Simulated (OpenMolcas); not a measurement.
# Pt⁶⁺ among point charges: CASSCF and CASPT2 levels and susceptibility, part 2 of 2

Aim: the splitting of the states of Pt⁶⁺ in the field of 6 point charges, its lowest levels with spin-orbit coupling and its magnetic susceptibility.

OpenMolcas 26.06; ANO-RCC-VDZP, DKH2, active space 4 electrons in 5 orbitals (5d), orbitals: per spin and parity. Surroundings: 6 point charges of -1.7 e arranged as a trigonal prism (D3h), 2.03 Å from the ion, with a polar angle of 44.2° against the regular 49.1°. The steps go on from the part before.

### Step 7. CASPT2: IPEA 0.25, imaginary shift 0.1 (closed shells correlated: 4f 5s 5p)

File a.inp:

```
>>> COPY JOB001 $Project.JobIph
&CASPT2
Multistate=5 1 2 3 4 5
NoMult
Frozen=23
IPEA=0.25
Imaginary=0.1
MaxIter=60
WThr=0.0 0.3 0.05
PrWF=0.5
NoMix
>>> COPY JOB002 $Project.JobIph
&CASPT2
Multistate=45 1 2 3 4 5 6 7 8 9 10 11 12 13 14 15 16 17 18 19 20 21 22
23 24 25 26 27 28 29 30 31 32 33 34 35 36 37 38 39 40 41 42 43 44 45
NoMult
Frozen=23
IPEA=0.25
Imaginary=0.1
MaxIter=60
WThr=0.0 0.3 0.05
PrWF=0.5
NoMix
>>> COPY JOB003 $Project.JobIph
&CASPT2
Multistate=50 1 2 3 4 5 6 7 8 9 10 11 12 13 14 15 16 17 18 19 20 21 22
23 24 25 26 27 28 29 30 31 32 33 34 35 36 37 38 39 40 41 42 43 44 45 46
47 48 49 50
NoMult
Frozen=23
IPEA=0.25
Imaginary=0.1
MaxIter=60
WThr=0.0 0.3 0.05
PrWF=0.5
NoMix
```

Output:

```text
Orbital specifications:
      -----------------------

      Symmetry species                           1
                                                 a
      Frozen orbitals                           23
      Inactive orbitals                         11
      Active orbitals                            5
      Secondary orbitals                        20
      Deleted orbitals                           0
      Number of basis functions                 59
Type of calculation                        SS-CASPT2
      Fock operator                              state-specific
      IPEA shift                                 0.25
      Real shift                                 0.00
      Imaginary shift                            0.10
      The input orbitals will be transformed to quasi-canonical
Reference energy:      -18403.4845136440
      E2 (Non-variational):      -0.2057020228
      Shift correction:          -0.0000594249
      E2 (Variational):          -0.2057614478
      Total energy:          -18403.6902750917
      Residual norm:              0.0000007219
      Reference weight:           0.96769
      Contributions to the CASPT2 correlation energy
      Active & Virtual Only:         -0.0205921514
      One Inactive Excited:          -0.0886491880
      Two Inactive Excited:          -0.0964606835
Reference energy:      -18403.4845135998
      E2 (Non-variational):      -0.2057021829
      Shift correction:          -0.0000594256
      E2 (Variational):          -0.2057616085
      Total energy:          -18403.6902752084
      Residual norm:              0.0000007215
      Reference weight:           0.96769
      Contributions to the CASPT2 correlation energy
      Active & Virtual Only:         -0.0205921528
      One Inactive Excited:          -0.0886493636
      Two Inactive Excited:          -0.0964606666
::    CASPT2 Root  1     Total energy: -18403.69027509
::    CASPT2 Root  2     Total energy: -18403.69027521
::    CASPT2 Root  3     Total energy: -18403.68553851
::    CASPT2 Root  4     Total energy: -18403.64148850
::    CASPT2 Root  5     Total energy: -18403.64213052
Orbital specifications:
      -----------------------

      Symmetry species                           1
                                                 a
      Frozen orbitals                           23
      Inactive orbitals                         11
      Active orbitals                            5
      Secondary orbitals                        20
      Deleted orbitals                           0
      Number of basis functions                 59
Type of calculation                        SS-CASPT2
      Fock operator                              state-specific
      IPEA shift                                 0.25
      Real shift                                 0.00
      Imaginary shift                            0.10
      The input orbitals will be transformed to quasi-canonical
Reference energy:      -18403.3997647789
      E2 (Non-variational):      -0.2110306566
      Shift correction:          -0.0000681890
      E2 (Variational):          -0.2110988456
      Total energy:          -18403.6108636245
      Residual norm:              0.0000004965
      Reference weight:           0.96632
      Contributions to the CASPT2 correlation energy
      Active & Virtual Only:         -0.0233564068
      One Inactive Excited:          -0.0896786809
      Two Inactive Excited:          -0.0979955689
Reference energy:      -18403.3997647743
      E2 (Non-variational):      -0.2109844341
      Shift correction:          -0.0000677114
      E2 (Variational):          -0.2110521455
      Total energy:          -18403.6108169198
      Residual norm:              0.0000004796
      Reference weight:           0.96636
      Contributions to the CASPT2 correlation energy
      Active & Virtual Only:         -0.0233087422
      One Inactive Excited:          -0.0896801000
      Two Inactive Excited:          -0.0979955919
::    CASPT2 Root  1     Total energy: -18403.61086362
::    CASPT2 Root  2     Total energy: -18403.61081692
::    CASPT2 Root  3     Total energy: -18403.60212726
::    CASPT2 Root  4     Total energy: -18403.60211444
::    CASPT2 Root  5     Total energy: -18403.59845027
::    CASPT2 Root  6     Total energy: -18403.59844768
::    CASPT2 Root  7     Total energy: -18403.59399975
::    CASPT2 Root  8     Total energy: -18403.59712359
::    CASPT2 Root  9     Total energy: -18403.59712411
::    CASPT2 Root 10     Total energy: -18403.59176618
::    CASPT2 Root 11     Total energy: -18403.59176659
::    CASPT2 Root 12     Total energy: -18403.58767639
::    CASPT2 Root 13     Total energy: -18403.58783484
::    CASPT2 Root 14     Total energy: -18403.58237030
::    CASPT2 Root 15     Total energy: -18403.58237030
::    CASPT2 Root 16     Total energy: -18403.57716405
::    CASPT2 Root 17     Total energy: -18403.57720437
::    CASPT2 Root 18     Total energy: -18403.57994572
::    CASPT2 Root 19     Total energy: -18403.57672087
::    CASPT2 Root 20     Total energy: -18403.57667352
::    CASPT2 Root 21     Total energy: -18403.56619148
::    CASPT2 Root 22     Total energy: -18403.55778393
::    CASPT2 Root 23     Total energy: -18403.54133111
::    CASPT2 Root 24     Total energy: -18403.54124918
::    CASPT2 Root 25     Total energy: -18403.54075536
::    CASPT2 Root 26     Total energy: -18403.54075901
::    CASPT2 Root 27     Total energy: -18403.54097273
::    CASPT2 Root 28     Total energy: -18403.54097287
::    CASPT2 Root 29     Total energy: -18403.53704023
::    CASPT2 Root 30     Total energy: -18403.53705976
Orbital specifications:
      -----------------------

      Symmetry species                           1
                                                 a
      Frozen orbitals                           23
      Inactive orbitals                         11
      Active orbitals                            5
      Secondary orbitals                        20
      Deleted orbitals                           0
      Number of basis functions                 59
Type of calculation                        SS-CASPT2
      Fock operator                              state-specific
      IPEA shift                                 0.25
      Real shift                                 0.00
      Imaginary shift                            0.10
      The input orbitals will be transformed to quasi-canonical
Reference energy:      -18403.3456439174
      E2 (Non-variational):      -0.2182290308
      Shift correction:          -0.0000678053
      E2 (Variational):          -0.2182968360
      Total energy:          -18403.5639407535
      Residual norm:              0.0000002248
      Reference weight:           0.96495
      Contributions to the CASPT2 correlation energy
      Active & Virtual Only:         -0.0260496839
      One Inactive Excited:          -0.0891191234
      Two Inactive Excited:          -0.1030602235
Reference energy:      -18403.3439348500
      E2 (Non-variational):      -0.2097616530
      Shift correction:          -0.0000624135
      E2 (Variational):          -0.2098240664
      Total energy:          -18403.5537589164
      Residual norm:              0.0000001961
      Reference weight:           0.96682
      Contributions to the CASPT2 correlation energy
      Active & Virtual Only:         -0.0202764946
      One Inactive Excited:          -0.0949834077
      Two Inactive Excited:          -0.0945017507
::    CASPT2 Root  1     Total energy: -18403.56394075
::    CASPT2 Root  2     Total energy: -18403.55375892
::    CASPT2 Root  3     Total energy: -18403.55365979
::    CASPT2 Root  4     Total energy: -18403.55317284
::    CASPT2 Root  5     Total energy: -18403.55317260
::    CASPT2 Root  6     Total energy: -18403.54760446
::    CASPT2 Root  7     Total energy: -18403.54734458
::    CASPT2 Root  8     Total energy: -18403.55361552
::    CASPT2 Root  9     Total energy: -18403.55361215
::    CASPT2 Root 10     Total energy: -18403.55003156
::    CASPT2 Root 11     Total energy: -18403.54996901
::    CASPT2 Root 12     Total energy: -18403.54441523
::    CASPT2 Root 13     Total energy: -18403.54440747
::    CASPT2 Root 14     Total energy: -18403.53957251
::    CASPT2 Root 15     Total energy: -18403.53952939
::    CASPT2 Root 16     Total energy: -18403.52380636
::    CASPT2 Root 17     Total energy: -18403.52380643
::    CASPT2 Root 18     Total energy: -18403.52309018
::    CASPT2 Root 19     Total energy: -18403.52699855
::    CASPT2 Root 20     Total energy: -18403.52705066
::    CASPT2 Root 21     Total energy: -18403.52659347
::    CASPT2 Root 22     Total energy: -18403.51855427
::    CASPT2 Root 23     Total energy: -18403.51854849
::    CASPT2 Root 24     Total energy: -18403.51795791
::    CASPT2 Root 25     Total energy: -18403.51807538
::    CASPT2 Root 26     Total energy: -18403.50443128
::    CASPT2 Root 27     Total energy: -18403.50443154
::    CASPT2 Root 28     Total energy: -18403.48556024
::    CASPT2 Root 29     Total energy: -18403.48555017
::    CASPT2 Root 30     Total energy: -18403.47107595
```

This run took 29 s in all on 1 thread, shared host.

SS-CASPT2: lowest energy less the reference's lowest, -0.2058 hartree; reference weights 0.959 to 0.968.

States without spin-orbit coupling:

```tsv
state	degeneracy	E (cm-1)	free-ion L (%)
5E	2	0	D (100)
5A1	1	1040	D (100)
5E	2	10637	D (100)
3E	2	17434	G (41)
3A1	1	19346	H (54)
3A2	1	19349	H (54)
3E	2	20154	H (100)
3E	2	20444	G (27)
3A2	1	21130	H (63)
3E	2	21620	H (48)
3E	2	22500	H (78)
3E	2	23682	P (58)
3A2	1	24215	P (62)
3E	2	24821	F (56)
3A2	1	24922	F (98)
3A1	1	24933	F (98)
3A1	1	27233	G (82)
1A1	1	27727	G (87)
3A2	1	29078	F (35)
1E	2	29973	I (80)
1E	2	29994	G (86)
1E	2	30091	I (100)
1E	2	30787	I (42)
singlet	2	31341	I (100)
```

With spin-orbit coupling:

| E (cm-1) | Degeneracy | Label | 2S+1 | g |
| --- | --- | --- | --- | --- |
| 0 | 1 | A1 | 5 |  |
| 6470 | 2 | E | 5 | 0.00 0.00 3.76 |
| 10460 | 1 | A2 | 5 |  |
| 12250 | 2 | E | 5 | 0.00 0.00 6.59 |
| 13320 | 2 | E | 5 | 0.00 0.00 3.91 |
| 15180 | 1 | A1 | 5 |  |
| 15180 | 1 | A2 | 5 |  |
| 17040 | 1 | A1 | 5 |  |
| 17070 | 2 | E | 5 | 0.00 0.00 6.20 |
| 18350 | 2 | E | 5 | 0.00 0.00 3.49 |
| 20510 | 1 | A2 | 5 |  |
| 20540 | 1 | A1 | 5 |  |
| 22550 | 2 | E | 3 | 0.00 0.00 9.02 |
| 23700 | 2 | E | 5 | 0.00 0.00 0.52 |
| 24980 | 1 | A1 | 3 |  |
| 24980 | 1 | A2 | 3 |  |
| 25280 | 2 | E | 5 | 0.00 0.00 4.00 |
| 26960 | 2 | E | 3 | 0.00 0.00 4.89 |
| 28080 | 1 | A1 | 3 |  |
| 28170 | 1 | A2 | 5 |  |
| 28170 | 1 | A1 | 5 |  |
| 30330 | 2 | E | 3 | 0.00 0.00 2.26 |
| 30820 | 1 | A1 | 3 |  |
| 31720 | 2 | E | 3 | 0.00 0.00 9.32 |

Powder χT (cm³ K/mol): 0.00 at 2 K, 0.00 at 5 K, 0.00 at 10 K, 0.00 at 20 K, 0.01 at 50 K, 0.01 at 100 K, 0.02 at 150 K, 0.02 at 200 K, 0.03 at 250 K, 0.04 at 300 K.

### Step 8. The methods side by side

A. CASSCF
B. SS-CASPT2, IPEA 0.25, imaginary shift 0.1 (closed shells correlated: 4f 5s 5p)

```tsv
method	ground state	first state of that spin (cm-1)	first gap with spin-orbit (cm-1)	χT at 300 K
A	5E	5A1 898.7	5916.9	0.04
B	5E	5A1 1040	6470.8	0.04
```

### Step 9. What came out

What follows sums up all 2 parts.

| quantity | value |
| --- | --- |
| method | SS-CASPT2, IPEA 0.25, imaginary shift 0.1 (closed shells correlated: 4f 5s 5p) |
| spin-free ground state | 5E, 2-fold in its orbital part |
| first state of the same spin within the active space | 5A1 at 1040 cm⁻¹ |
| lowest level | 1-fold A1 |
| next level | 6470.8 cm⁻¹ |
| χT at 300 K | 0.04 cm³ K/mol |
| effective moment at 300 K | 0.54 μB |

Cost by method:

```tsv
method	time of its own steps	time with the reference
A. CASSCF	54 s	54 s
B. SS-CASPT2, IPEA 0.25, imaginary shift 0.1, +4f 5s 5p	29 s	83 s
```

Times are of one thread on a shared host.

**Reading.** The spin-free ground state (5E) comes to 100 % from free-ion D terms and keeps the highest spin of the shell. χT at 300 K is 0.04, against 3.01 cm³ K/mol for the spin alone, so spin-orbit coupling lowers it. An active space of the d shell alone favours high spin; real ions in strong fields can be low spin. CASPT2 does not keep the components of a term degenerate, and the means are used. The field of point charges can differ much from that of real complexes. With metal d orbitals alone active, the gaps between spin states are rough; where two lie within a few thousand cm-1, their order is open. This is an electrostatic model: the charges have no orbitals.
